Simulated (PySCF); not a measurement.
**C₂H₁₂AlNOSi: runs on many settings**

Which settings matter for C₂H₁₂AlNOSi (`C[O][Al@@H-]([NH3+])[CH2][SiH3]`)?

Programs: PySCF 2.14.0, with density-fitted response routines of our own. Each step states its level of theory. These are calculated values for one molecule, in the gas phase or a continuum, unless marked as measured. Atoms count from 0, in the outputs and in this text.

### Step 1. Starting geometry

18 atoms, charge 0, multiplicity 1; geometry from: GFN2-xTB.

Bonds of the start (Å): C0–O1 1.39, O1–Al2 1.66, Al2–N3 2.09, Al2–C4 2.02, C4–Si5 1.89, C0–H6 1.10, C0–H7 1.09, C0–H8 1.09, Al2–H9 1.55, N3–H10 1.01, N3–H11 1.02, N3–H12 1.02, C4–H13 1.10, C4–H14 1.10, Si5–H15 1.47, Si5–H16 1.48, Si5–H17 1.47.

### Step 2. Nuclear shieldings: PBE0/pcSseg-1

What the job is given:

```
{"job": {"kind": "nmr", "xc": "PBE0", "basis": "pcSseg-1"}, "charge": 0, "multiplicity": 1}
C     -2.380278    -1.960947    -0.098370
O     -1.543314    -0.898879    -0.421152
Al    -0.536409     0.335023    -0.890445
N     -0.653668     1.566142     0.796541
C      1.462901     0.054439    -0.998222
Si     2.562907     0.256391     0.519922
H     -3.253550    -1.603183     0.457026
H     -1.849318    -2.691932     0.518577
H     -2.729315    -2.461532    -1.005781
H     -1.188853     1.300303    -1.906058
H     -0.057695     2.381807     0.707116
H     -0.338115     1.030845     1.601191
H     -1.607987     1.873285     0.960821
H      1.831789     0.749596    -1.763126
H      1.658584    -0.944222    -1.411091
H      3.964962    -0.113291     0.282878
H      2.561386     1.667804     0.968859
H      2.087212    -0.535333     1.669658
```

With the program's defaults for keys left out, this is: GIAO PBE0/pcSseg-1 NMR shielding, non-relativistic, gas phase.

The run is started by

```sh
OMP_NUM_THREADS=1 python probes_run.py task.json out
```

The driver reads the jobs from task.json and runs them one after another.

Standard output:

```text
coarse grid: 15008 points
cycle   1  E = -744.6824564380  dE =  1.785e-01  |g| = 8.501e-01  |ddm| = 3.540e+00
cycle   2  E = -744.4489212581  dE =  2.335e-01  |g| = 1.372e+00  |ddm| = 2.146e+00
cycle   3  E = -744.8260925296  dE = -3.772e-01  |g| = 1.435e-01  |ddm| = 1.584e+00
cycle   4  E = -744.8291847638  dE = -3.092e-03  |g| = 6.748e-02  |ddm| = 1.530e-01
cycle   5  E = -744.8302879968  dE = -1.103e-03  |g| = 9.090e-03  |ddm| = 6.213e-02
cycle   6  E = -744.8303091312  dE = -2.113e-05  |g| = 1.879e-03  |ddm| = 1.003e-02
cycle   7  E = -744.8303098720  dE = -7.409e-07  |g| = 7.905e-04  |ddm| = 2.109e-03
final grid: 132896 points
cycle   8  E = -744.8706709700  dE = -2.058e-05  |g| = 1.157e-02  |ddm| = 1.903e-02
cycle   9  E = -744.8706460272  dE =  2.494e-05  |g| = 1.642e-02  |ddm| = 1.720e-02
cycle  10  E = -744.8706964797  dE = -5.045e-05  |g| = 1.409e-03  |ddm| = 1.081e-02
cycle  11  E = -744.8706968843  dE = -4.046e-07  |g| = 1.862e-04  |ddm| = 1.300e-03
cycle  12  E = -744.8706968899  dE = -5.569e-09  |g| = 7.043e-05  |ddm| = 1.627e-04
cycle  13  E = -744.8706968909  dE = -9.504e-10  |g| = 2.006e-05  |ddm| = 5.549e-05
converged SCF energy = -744.8706968909

GIAO shielding tensors (ppm)
atom      isotropic    diamagn.    paramagn.     s11        s22        s33       span
  0 C      131.867     238.837    -106.971    104.998    106.239    184.364     79.366
  1 O      329.870     403.756     -73.886    280.489    341.810    367.311     86.823
  2 Al     459.605     796.636    -337.031    403.204    467.452    508.160    104.956
  3 N      229.858     319.250     -89.392    220.247    229.633    239.695     19.448
  4 C      203.312     256.975     -53.663    191.382    206.233    212.321     20.939
  5 Si     426.367     880.378    -454.011    390.544    404.359    484.199     93.655
  6 H       27.572      27.931      -0.359     22.851     25.267     34.599     11.748
  7 H       27.486      29.104      -1.618     22.771     25.397     34.290     11.519
  8 H       27.396      27.150       0.246     22.871     24.907     34.409     11.538
  9 H       27.815      30.970      -3.155     24.625     25.151     33.669      9.044
 10 H       30.025      31.364      -1.339     23.611     27.207     39.258     15.647
 11 H       29.716      32.984      -3.268     24.495     26.862     37.790     13.294
 12 H       29.727      30.286      -0.559     23.806     25.331     40.045     16.239
 13 H       32.823      31.395       1.428     27.900     29.687     40.881     12.981
 14 H       32.527      32.319       0.207     27.551     29.658     40.371     12.820
 15 H       27.526      28.914      -1.388     23.756     25.023     33.801     10.045
 16 H       28.006      30.458      -2.452     24.555     26.988     32.475      7.919
 17 H       27.838      30.648      -2.809     24.371     26.700     32.444      8.073
```

It took 23 s on 1 thread of Arm Neoverse V1, shared host; peak memory 0.81 GiB.

Shifts follow as δ = σ(reference) − σ, with reference shieldings (ppm) from runs at the same level and on the same kind of geometry: ¹H TMS 31.72, ¹³C TMS 186.9, ²⁹Si TMS 349.2, ¹⁵N NH3 267.7, ¹⁷O H2O 336.1, ²⁷Al AlH4- 490.0. The references are single molecules in the gas phase, so shifts against H2O, NH3, PH3, H3PO4 or CFCl3 are not on the usual liquid scales and can be off by tens of ppm. Shifts against hydride references such as AlH4− lie on their own scale. Atoms listed in one row are averaged.

| atoms | environment | σ (ppm) | δ (ppm) |
| --- | --- | --- | --- |
| C0 | methyl carbon bonded to O | 131.9 | 55.1 |
| C4 | sp3 CH2 bonded to Al and Si | 203.3 | -16.4 |
| H6, H7, H8 | hydrogen on a methyl carbon bonded to O | 27.48 | 4.23 |
| H15, H16, H17 | hydrogen on a silicon bonded to C | 27.79 | 3.93 |
| H9 | hydrogen on an aluminium bonded to C, N, O | 27.82 | 3.90 |
| H10, H11, H12 | hydrogen on a donor nitrogen of a Lewis adduct | 29.82 | 1.89 |
| H14 | hydrogen on an sp3 CH2 bonded to Al and Si | 32.53 | -0.81 |
| H13 | hydrogen on an sp3 CH2 bonded to Al and Si | 32.82 | -1.11 |
| O1 | oxygen bonded to C, Al | 329.9 | 6.2 |
| Al2 | aluminium bonded to C, N, O, H | 459.6 | 30.4 |
| N3 | donor nitrogen of a Lewis adduct | 229.9 | 37.9 |
| Si5 | silicon bonded to C, 3 H | 426.4 | -77.2 |

The run also stored atomic charges by several schemes (e):

| atoms | Mulliken | IAO | Hirshfeld | ESP fit |
| --- | --- | --- | --- | --- |
| C0 | 0.04 | -0.17 | -0.04 | -0.24 |
| O1 | -0.78 | -0.68 | -0.32 | -0.36 |
| Al2 | 1.09 | 0.93 | 0.42 | 0.72 |
| N3 | -0.49 | -0.62 | -0.16 | -0.63 |
| C4 | -0.94 | -0.91 | -0.32 | -0.51 |
| Si5 | 0.44 | 0.58 | 0.28 | 0.47 |

Mayer bond orders: C0–O1 0.92, O1–Al2 0.88, Al2–N3 0.33, Al2–C4 0.69, C4–Si5 1.00.

### Step 3. Ultraviolet spectrum: PBE0/def2-SVPD

Settings changed since step 2:

```diff
@@ -1,2 +1,2 @@
-{"job": {"kind": "nmr", "xc": "PBE0", "basis": "pcSseg-1"}, "charge": 0, "multiplicity": 1}
+{"job": {"kind": "uv", "xc": "PBE0", "basis": "def2-SVPD", "nstates": 6, "ntriplets": 2}, "charge": 0, "multiplicity": 1}
 C     -2.380278    -1.960947    -0.098370
```

Level: TDDFT PBE0/def2-SVPD, vertical, gas phase, core orbitals frozen in the response.

Standard output:

```text
coarse grid: 15008 points
cycle   1  E = -744.3647172273  dE =  1.373e-01  |g| = 8.121e-01  |ddm| = 6.116e+00
cycle   2  E = -744.1163224763  dE =  2.484e-01  |g| = 1.360e+00  |ddm| = 2.865e+00
cycle   3  E = -744.5042893086  dE = -3.880e-01  |g| = 1.372e-01  |ddm| = 2.213e+00
cycle   4  E = -744.5072023330  dE = -2.913e-03  |g| = 6.852e-02  |ddm| = 2.426e-01
cycle   5  E = -744.5083956091  dE = -1.193e-03  |g| = 8.566e-03  |ddm| = 9.155e-02
cycle   6  E = -744.5084169962  dE = -2.139e-05  |g| = 1.816e-03  |ddm| = 2.088e-02
cycle   7  E = -744.5084177364  dE = -7.402e-07  |g| = 6.672e-04  |ddm| = 3.474e-03
final grid: 132896 points
cycle   8  E = -744.6068533811  dE = -2.604e-05  |g| = 1.061e-02  |ddm| = 1.202e-01
cycle   9  E = -744.6068309707  dE =  2.241e-05  |g| = 1.505e-02  |ddm| = 3.131e-02
cycle  10  E = -744.6068767247  dE = -4.575e-05  |g| = 1.375e-03  |ddm| = 1.705e-02
cycle  11  E = -744.6068771393  dE = -4.146e-07  |g| = 1.555e-04  |ddm| = 1.440e-03
cycle  12  E = -744.6068771431  dE = -3.801e-09  |g| = 8.076e-05  |ddm| = 3.292e-04
cycle  13  E = -744.6068771446  dE = -1.538e-09  |g| = 1.487e-05  |ddm| = 1.291e-04
cycle  14  E = -744.6068771447  dE = -5.411e-11  |g| = 3.036e-06  |ddm| = 3.987e-05
converged SCF energy = -744.6068771447

Static polarisability (au): isotropic 95.567, principal 88.364 89.350 108.989

Singlet excitations
state   eV       nm        f      main configurations
  1   5.4401    227.9   0.00406   H->L 0.99
  2   6.1142    202.8   0.02338   H-1->L 0.95
  3   6.3218    196.1   0.03744   H->L+1 0.89
  4   6.4955    190.9   0.02937   H->L+2 0.51, H-2->L 0.39
  5   6.6989    185.1   0.02990   H-2->L 0.57, H->L+2 0.37
  6   6.9321    178.9   0.01915   H->L+3 0.35, H-1->L+1 0.29, H->L+4 0.18

Triplet excitations (Tamm-Dancoff, eV): 5.3468 5.9825
```

Wall time 34 s (1 thread of Arm Neoverse V1, shared host); peak memory 0.9 GiB.

The orbitals next to the gap, with their largest atomic shares:

| orbital | eV | atoms |
| --- | --- | --- |
| HOMO−3 | -8.46 | C4 20 %, H9 16 %, Al2 16 % |
| HOMO−2 | -7.92 | O1 40 %, C4 14 %, C0 11 % |
| HOMO−1 | -7.41 | O1 56 %, C0 13 %, H8 7 % |
| HOMO | -6.73 | O1 25 %, C4 20 %, Al2 17 % |
| LUMO | -0.34 | Al2 24 %, H12 12 %, N3 12 % |
| LUMO+1 | 0.66 | Al2 26 %, Si5 12 %, C4 8 % |
| LUMO+2 | 0.87 | Si5 20 %, Al2 15 %, C0 9 % |

With each of the 6 states as a Gaussian band of 0.4 eV half-width at 1/e, the curve within the window shown has maxima at 192 nm (ε 4,000) L/(mol cm). Beyond the last state computed it falls off for lack of states. The curve at chosen wavelengths:

(nm, ε (L/mol/cm)): (171, 696), (174, 1214), (178, 2067), (181, 2725), (184, 3308), (188, 3847), (191, 4009), (195, 3863), (198, 3507), (201, 3002), (205, 2234), (208, 1684), (211, 1217), (215, 758), (218, 533), (221, 387), (225, 275), (228, 225), (231, 189), (235, 148), (238, 120), (242, 87), (245, 65), (248, 47), (252, 29), (255, 19)

Further results of this job:

| property | computed |
| --- | --- |
| dipole moment (D) | 3.69 |
| polarisability (Å³) | 14.16 |
| HOMO–LUMO gap (eV) | 6.39 |
| −ε(HOMO) (eV) | 6.73 |

### Step 4. TDDFT and polarisability: BP86/6-31++G**

Settings changed since step 3:

```diff
@@ -1,2 +1,2 @@
-{"job": {"kind": "uv", "xc": "PBE0", "basis": "def2-SVPD", "nstates": 6, "ntriplets": 2}, "charge": 0, "multiplicity": 1}
+{"job": {"kind": "uv", "xc": "BP86", "basis": "6-31++G**", "nstates": 12, "ntriplets": 5, "tda": true}, "charge": 0, "multiplicity": 1}
 C     -2.380278    -1.960947    -0.098370
```

With the program's defaults for keys left out, this is: TDA BP86/6-31++G**, vertical, gas phase, core orbitals frozen in the response.

Standard output:

```text
coarse grid: 15008 points
cycle   1  E = -745.2785623420  dE =  2.149e-01  |g| = 1.008e+00  |ddm| = 4.403e+00
cycle   2  E = -742.3916483565  dE =  2.887e+00  |g| = 2.999e+00  |ddm| = 2.233e+01
cycle   3  E = -745.4160226127  dE = -3.024e+00  |g| = 6.035e-01  |ddm| = 2.228e+01
cycle   4  E = -745.4975809135  dE = -8.156e-02  |g| = 2.172e-01  |ddm| = 1.103e+00
cycle   5  E = -745.5091298938  dE = -1.155e-02  |g| = 6.693e-02  |ddm| = 7.049e-01
cycle   6  E = -745.5104862581  dE = -1.356e-03  |g| = 2.634e-02  |ddm| = 2.769e-01
cycle   7  E = -745.5106457620  dE = -1.595e-04  |g| = 7.493e-03  |ddm| = 4.391e-02
cycle   8  E = -745.5106581978  dE = -1.244e-05  |g| = 1.821e-03  |ddm| = 1.579e-02
cycle   9  E = -745.5106591910  dE = -9.932e-07  |g| = 2.500e-04  |ddm| = 5.441e-03
final grid: 132896 points
cycle  10  E = -745.4187557835  dE = -3.035e-05  |g| = 1.029e-02  |ddm| = 9.260e-02
cycle  11  E = -745.4186976498  dE =  5.813e-05  |g| = 1.952e-02  |ddm| = 2.913e-02
cycle  12  E = -745.4187769365  dE = -7.929e-05  |g| = 2.285e-03  |ddm| = 2.290e-02
cycle  13  E = -745.4187781613  dE = -1.225e-06  |g| = 2.967e-04  |ddm| = 3.594e-03
cycle  14  E = -745.4187781788  dE = -1.756e-08  |g| = 1.177e-04  |ddm| = 6.635e-04
cycle  15  E = -745.4187781822  dE = -3.373e-09  |g| = 2.433e-05  |ddm| = 1.739e-04
cycle  16  E = -745.4187781824  dE = -1.423e-10  |g| = 8.196e-06  |ddm| = 5.979e-05
converged SCF energy = -745.4187781824

Static polarisability (au): isotropic 95.432, principal 87.460 88.975 109.861

Singlet excitations
state   eV       nm        f      main configurations
  1   4.2626    290.9   0.00205   H->L 1.00
  2   4.7952    258.6   0.03066   H-1->L 0.99
  3   5.3071    233.6   0.00284   H-2->L 0.96
  4   5.3299    232.6   0.01228   H->L+1 0.78, H->L+2 0.15
  5   5.3689    230.9   0.02982   H->L+2 0.84, H->L+1 0.15
  6   5.5547    223.2   0.01584   H->L+3 0.96
  7   5.7145    217.0   0.02207   H->L+4 0.97
  8   5.7983    213.8   0.01521   H-1->L+1 0.97
  9   5.8514    211.9   0.01141   H-1->L+2 0.99
 10   6.0181    206.0   0.00991   H-3->L 0.88
 11   6.0323    205.5   0.01099   H-1->L+3 0.94
 12   6.0650    204.4   0.04347   H->L+5 0.79, H->L+6 0.17

Triplet excitations (Tamm-Dancoff, eV): 4.2144 4.6912 5.2042 5.2625 5.3319
```

Run time: 39 s. Hardware: 1 thread of Arm Neoverse V1, shared host; peak memory 0.64 GiB.

Key values: HOMO -5.45 eV, LUMO -1.21 eV; lowest singlet 4.26 eV.

### Step 5. Shielding tensors: BHandHLYP/pcSseg-1 in dichloromethane

Settings changed since step 4:

```diff
@@ -1,2 +1,2 @@
-{"job": {"kind": "uv", "xc": "BP86", "basis": "6-31++G**", "nstates": 12, "ntriplets": 5, "tda": true}, "charge": 0, "multiplicity": 1}
+{"job": {"kind": "nmr", "xc": "BHandHLYP", "basis": "pcSseg-1", "solvent": "dichloromethane", "pop": true}, "charge": 0, "multiplicity": 1}
 C     -2.380278    -1.960947    -0.098370
```

Method: GIAO BHandHLYP/pcSseg-1 NMR shielding, non-relativistic, IEF-PCM dichloromethane.

Standard output:

```text
coarse grid: 15008 points
cycle   1  E = -745.1015005540  dE =  1.800e-01  |g| = 7.623e-01  |ddm| = 3.481e+00
cycle   2  E = -745.0738145850  dE =  2.769e-02  |g| = 8.869e-01  |ddm| = 1.283e+00
cycle   3  E = -745.2170151207  dE = -1.432e-01  |g| = 7.067e-02  |ddm| = 7.561e-01
cycle   4  E = -745.2177545677  dE = -7.394e-04  |g| = 3.590e-02  |ddm| = 7.755e-02
cycle   5  E = -745.2180702188  dE = -3.157e-04  |g| = 4.761e-03  |ddm| = 3.188e-02
cycle   6  E = -745.2180761760  dE = -5.957e-06  |g| = 6.266e-04  |ddm| = 5.651e-03
final grid: 132896 points
cycle   7  E = -745.2479070922  dE = -1.338e-05  |g| = 3.329e-03  |ddm| = 9.966e-03
cycle   8  E = -745.2479075599  dE = -4.677e-07  |g| = 3.043e-03  |ddm| = 4.199e-03
cycle   9  E = -745.2479095351  dE = -1.975e-06  |g| = 2.658e-04  |ddm| = 1.954e-03
cycle  10  E = -745.2479095470  dE = -1.186e-08  |g| = 1.381e-04  |ddm| = 2.836e-04
cycle  11  E = -745.2479095508  dE = -3.774e-09  |g| = 2.907e-05  |ddm| = 1.321e-04
cycle  12  E = -745.2479095510  dE = -1.753e-10  |g| = 7.043e-06  |ddm| = 2.511e-05
converged SCF energy = -745.2479095510

GIAO shielding tensors (ppm)
atom      isotropic    diamagn.    paramagn.     s11        s22        s33       span
  0 C      133.493     237.410    -103.917    107.683    108.753    184.043     76.360
  1 O      342.992     405.061     -62.069    299.462    356.384    373.130     73.668
  2 Al     471.120     795.237    -324.117    417.341    477.008    519.011    101.670
  3 N      232.139     320.423     -88.283    223.295    231.395    241.727     18.431
  4 C      203.643     256.419     -52.776    193.545    205.513    211.871     18.327
  5 Si     427.703     878.856    -451.153    390.917    408.282    483.911     92.993
  6 H       27.764      27.907      -0.143     23.072     25.492     34.727     11.655
  7 H       27.752      29.011      -1.259     23.019     25.730     34.506     11.487
  8 H       27.705      27.288       0.417     23.127     25.278     34.711     11.584
  9 H       28.704      31.979      -3.275     25.554     26.160     34.398      8.844
 10 H       29.596      30.896      -1.300     23.028     26.424     39.335     16.307
 11 H       29.429      32.866      -3.437     24.109     26.267     37.911     13.803
 12 H       29.161      29.677      -0.516     22.935     24.525     40.022     17.088
 13 H       33.152      31.501       1.651     28.283     29.957     41.215     12.932
 14 H       32.955      32.540       0.415     28.042     30.051     40.771     12.728
 15 H       28.082      29.222      -1.140     24.349     25.679     34.217      9.868
 16 H       28.267      30.544      -2.277     24.744     27.284     32.774      8.031
 17 H       28.209      30.875      -2.666     24.711     27.095     32.823      8.112
```

Wall time 23 s (1 thread of Arm Neoverse V1, shared host); peak memory 0.94 GiB.

In short: σ C0 133.5, C4 203.6, O1 343.0, Al2 471.1, H6 27.74, H15 28.19 ppm (means over like atoms).

(Part 1 of 2 ends here.)
